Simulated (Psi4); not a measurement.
# CH2F3Si (SMILES [CH2][Si](F)(F)F): UCAM-B3LYP/def2-SVP

What is the energy change on altering one bond length of CH2F3Si at UCAM-B3LYP/def2-SVP? 

Program for the calculation: Psi4 1.11.

2 further runs of the same task are left out: 2 set aside as unsound or not needed.

### 1 The structure to begin with

CH2F3Si has 7 atoms, charge 0, and is taken as a doublet. As SMILES, `[CH2][Si](F)(F)F`. Geometry: relaxed at PBE0-D4/def2-TZVP.

Bond lengths: C1–Si2 1.812 Å, Si2–F3 1.577 Å, Si2–F4 1.578 Å, Si2–F5 1.577 Å, C1–H6 1.084 Å, C1–H7 1.084 Å. Angles: C1–Si2–F3 111.1°, C1–Si2–F4 112.7°, C1–Si2–F5 111.2°, F3–Si2–F4 106.8°, F3–Si2–F5 108.2°, F4–Si2–F5 106.7°, Si2–C1–H6 122.2°, Si2–C1–H7 122.2°, H6–C1–H7 115.6°.

### 2 Energy and gradient at UCAM-B3LYP/def2-SVP

File job.json:

```json
{
 "schema_name": "qcschema_input",
 "schema_version": 1,
 "molecule": {
  "schema_name": "qcschema_molecule",
  "schema_version": 2,
  "symbols": ["C", "Si", "F", "F", "F", "H", "H"],
  "geometry": [-1.30731253, 0.75910298, 1.4428059, 0.8369597, -0.49302955, -0.91368258, 0.01776343, 0.33731611, -3.65510827, 0.93617032, -3.47331662, -0.90914724, 3.62241601, 0.45599091, -0.4471092, -3.27130489, 1.16444924, 1.0246095, -0.71885182, 1.12079656, 3.37146038],
  "molecular_charge": 0,
  "molecular_multiplicity": 2,
  "fix_symmetry": "c1"
 },
 "driver": "gradient",
 "model": {
  "method": "cam-b3lyp",
  "basis": "def2-SVP"
 },
 "keywords": {
  "reference": "uks",
  "puream": true,
  "e_convergence": 1e-09,
  "d_convergence": 1e-08,
  "scf_type": "pk",
  "dft_radial_points": 99,
  "dft_spherical_points": 590,
  "maxiter": 100
 }
}
```

Run with:

```console
psi4 --qcschema job.json -n 1 --memory 2200MB
```

stdout:

```text
[...]
  Running in c1 symmetry.
[...]
  Nuclear repulsion =  252.903389428086939
[...]
  Multiplicity = 2
[...]
  Nalpha       = 25
  Nbeta        = 24
[...]
    Number of basis functions: 84
[...]
   @UKS iter   1:  -627.87137391587839   -6.18862e-01   7.59763e-03 DIIS/ADIIS
[...]
   @UKS iter  12:  -628.02535540536951   -1.13687e-12   5.30645e-09 DIIS
[...]
   @S^2 Observed:                7.529558943E-01
[...]
    Orbital Energies [Eh]
    ---------------------
    Alpha Occupied:
       1A    -66.304434     2A    -24.769945     3A    -24.769811
       4A    -24.768545     5A    -10.301800     6A     -5.462368
       7A     -3.826841     8A     -3.826629     9A     -3.822743
      10A     -1.288397    11A     -1.257431    12A     -1.255867
      13A     -0.798589    14A     -0.653101    15A     -0.588142
      16A     -0.586025    17A     -0.567779    18A     -0.535257
      19A     -0.532215    20A     -0.525898    21A     -0.507471
      22A     -0.497875    23A     -0.488963    24A     -0.461787
      25A     -0.346750
    Alpha Virtual:
[...]
  @UKS Final Energy:  -628.02535540536951
   => Energetics <=
    Nuclear Repulsion Energy =            252.9033894280869390
    One-Electron Energy =               -1374.6112516272455650
    Two-Electron Energy =                 537.5289292726656640
    DFT Exchange-Correlation Energy =     -43.8464224788764980
    Empirical Dispersion Energy =           0.0000000000000000
    VV10 Nonlocal Energy =                  0.0000000000000000
    Total Energy =                       -628.0253554053695098
[...]
 Multipole Moments:
 ------------------------------------------------------------------------------------
     Multipole            Electronic (a.u.)      Nuclear  (a.u.)        Total (a.u.)
 ------------------------------------------------------------------------------------
 L = 1.  Multiply by 2.5417464519 to convert [e a0] to [Debye]
 Dipole X            :          3.2213610           -3.8020410           -0.5806800
 Dipole Y            :         -1.8689486            2.1999371            0.3309885
 Dipole Z            :         -3.5399078            4.1778927            0.6379849
 Magnitude           :                                                    0.9239953
[...]
  -Total Gradient:
     Atom            X                  Y                   Z
    ------   -----------------  -----------------  -----------------
       1       -0.003001559657     0.001589511144     0.003255037764
       2        0.011275830693    -0.006593617677    -0.012350660812
       3        0.005017120383    -0.005051404837     0.017114555211
       4       -0.000709066403     0.018450609804     0.000104040169
       5       -0.017376429535    -0.005795675644    -0.002807411902
       6        0.006694582949    -0.001397713622     0.001303214354
       7       -0.001867751599    -0.001259925907    -0.006578905041
[...]
```

The result, in JSON:

```text
{
 "driver": "gradient",
 "model": {
  "method": "cam-b3lyp",
  "basis": "def2-SVP"
 },
 "success": true,
 "return_result": [-0.003001559657397696, 0.001589511143589746, 0.003255037763676357, 0.01127583069291721, -0.006593617676618299, -0.012350660812356362, 0.005017120383027054, -0.005051404836739812, 0.017114555210983817, -0.000709066403091773, 0.018450609804267937, 0.00010404016855357107, -0.0173764295353962, -0.005795675644081497, -0.002807411902246461, 0.006694582948895772, -0.0013977136221877684, 0.0013032143535085042, -0.0018677515991956939, -0.001259925906821141, -0.006578905040579397],
 "properties": {
  "calcinfo_nbasis": 84,
  "calcinfo_nmo": 84,
  "calcinfo_nalpha": 25,
  "calcinfo_nbeta": 24,
  "calcinfo_natom": 7,
  "nuclear_repulsion_energy": 252.90338942808694,
  "return_energy": -628.0253554053695,
  "return_gradient": [-0.003001559657397696, 0.001589511143589746, 0.003255037763676357, 0.01127583069291721, -0.006593617676618299, -0.012350660812356362, 0.005017120383027054, -0.005051404836739812, 0.017114555210983817, -0.000709066403091773, 0.018450609804267937, 0.00010404016855357107, -0.0173764295353962, -0.005795675644081497, -0.002807411902246461, 0.006694582948895772, -0.0013977136221877684, 0.0013032143535085042, -0.0018677515991956939, -0.001259925906821141, -0.006578905040579397],
  "scf_one_electron_energy": -1374.6112516272456,
  "scf_two_electron_energy": 537.5289292726657,
  "scf_xc_energy": -43.8464224788765,
  "scf_dipole_moment": [-0.5806800424229013, 0.3309884678894617, 0.6379848794045779],
  "scf_total_energy": -628.0253554053695,
  "scf_total_gradient": [-0.003001559657397696, 0.001589511143589746, 0.003255037763676357, 0.01127583069291721, -0.006593617676618299, -0.012350660812356362, 0.005017120383027054, -0.005051404836739812, 0.017114555210983817, -0.000709066403091773, 0.018450609804267937, 0.00010404016855357107, -0.0173764295353962, -0.005795675644081497, -0.002807411902246461, 0.006694582948895772, -0.0013977136221877684, 0.0013032143535085042, -0.0018677515991956939, -0.001259925906821141, -0.006578905040579397],
  "scf_iterations": 12
 }
}
```

Wall time 20 s (1 thread of Intel Xeon 6975P-C (Granite Rapids), shared host); peak memory 1.1 GiB.

### 3 The distorted shape: the energy at UCAM-B3LYP/def2-SVP

File ch2f3si.in:

```
memory 2200 MB

molecule {
  0 2
  C     -0.785219     0.344281     0.457323
  Si     0.349481    -0.318319    -0.789677
  F     -0.084019     0.121081    -2.240377
  F      0.401981    -1.895419    -0.787277
  F      1.823481     0.183881    -0.542777
  H     -1.824519     0.558781     0.236023
  H     -0.380400     0.593100     1.784100
  units angstrom
  symmetry c1
  no_reorient
  no_com
}

set {
  reference            uks
  puream               true
  e_convergence        1e-09
  d_convergence        1e-08
  scf_type             pk
  dft_radial_points    99
  dft_spherical_points 590
  maxiter              100
}

e, wfn = energy("cam-b3lyp/def2-SVP", return_wfn=True)
oeprop(wfn, "LOWDIN_CHARGES", "WIBERG_LOWDIN_INDICES", "QUADRUPOLE")
```

Run with:

```console
psi4 -i ch2f3si.in -o ch2f3si.out -n 1
```

ch2f3si.out:

```text
[...]
  Running in c1 symmetry.
[...]
  Nuclear repulsion =  251.663441561091958
[...]
  Multiplicity = 2
[...]
  Nalpha       = 25
  Nbeta        = 24
[...]
    Number of basis functions: 84
[...]
   @UKS iter   1:  -627.83021087513453   -6.87855e-01   7.55768e-03 ADIIS/DIIS
[...]
   @UKS iter  14:  -627.98751259552671   -1.02318e-12   4.03087e-09 DIIS
[...]
   @S^2 Observed:                7.551726598E-01
[...]
    Orbital Energies [Eh]
    ---------------------
    Alpha Occupied:
       1A    -66.306525     2A    -24.771917     3A    -24.769438
       4A    -24.769209     5A    -10.324166     6A     -5.464242
       7A     -3.828689     8A     -3.828488     9A     -3.824733
      10A     -1.289110    11A     -1.258354    12A     -1.256246
      13A     -0.781445    14A     -0.650670    15A     -0.588076
      16A     -0.586603    17A     -0.565923    18A     -0.533825
      19A     -0.532825    20A     -0.513682    21A     -0.507978
      22A     -0.489547    23A     -0.482498    24A     -0.447070
      25A     -0.347375
    Alpha Virtual:
[...]
  @UKS Final Energy:  -627.98751259552671
   => Energetics <=
    Nuclear Repulsion Energy =            251.6634415610919575
    One-Electron Energy =               -1372.1549096156384167
    Two-Electron Energy =                 536.2809364467590285
    DFT Exchange-Correlation Energy =     -43.7769809877392646
    Empirical Dispersion Energy =           0.0000000000000000
    VV10 Nonlocal Energy =                  0.0000000000000000
    Total Energy =                       -627.9875125955267094
[...]
 Multipole Moments:
 ------------------------------------------------------------------------------------
     Multipole            Electronic (a.u.)      Nuclear  (a.u.)        Total (a.u.)
 ------------------------------------------------------------------------------------
 L = 1.  Multiply by 2.5417464519 to convert [e a0] to [Debye]
 Dipole X            :        -33.1789194           32.5968081           -0.5821112
 Dipole Y            :         29.7183820          -29.3909331            0.3274489
 Dipole Z            :         73.2351116          -72.6132857            0.6218259
 Magnitude           :                                                    0.9125479
 L = 2.  Multiply by 1.3450342976 to convert [e a0^2] to [Debye ang]
 Quadrupole XX       :       -169.2879689          144.0084832          -25.2794857
 Quadrupole XY       :         29.5273732          -29.8388037           -0.3114306
[...]
```

Wall time 17 s (1 thread of Intel Xeon 6975P-C (Granite Rapids), shared host); peak memory 1.1 GiB.

### 4 Results

Level: UCAM-B3LYP/def2-SVP.

| quantity | value |
| --- | --- |
| first shape: total energy | -628.02536 Eh |
| first shape: dipole moment | 2.35 D |
| first shape: HOMO energy (highest over α and β) | -9.44 eV |
| first shape: LUMO energy (lowest over α and β) | -1.96 eV |
| first shape: ⟨S²⟩ | 0.753 |
| first shape: largest force on an atom | 0.953 eV/Å |
| distorted shape: total energy | -627.98751 Eh |
| distorted shape: dipole moment | 2.32 D |
| distorted shape: HOMO energy (highest over α and β) | -9.45 eV |
| distorted shape: LUMO energy (lowest over α and β) | -1.91 eV |
| distorted shape: ⟨S²⟩ | 0.755 |
| energy change with the C1–H7 bond stretched from 1.084 to 1.409 Å | 1.030 eV |

**Reading.** With the C1–H7 bond stretched from 1.084 to 1.409 Å the energy rises by 1.03 eV (99 kJ/mol). The first shape isn't relaxed at this level, so the change isn't measured from a minimum. The largest force (first shape) is 0.95 eV/Å: the shape isn't a stationary point for this species at this level.
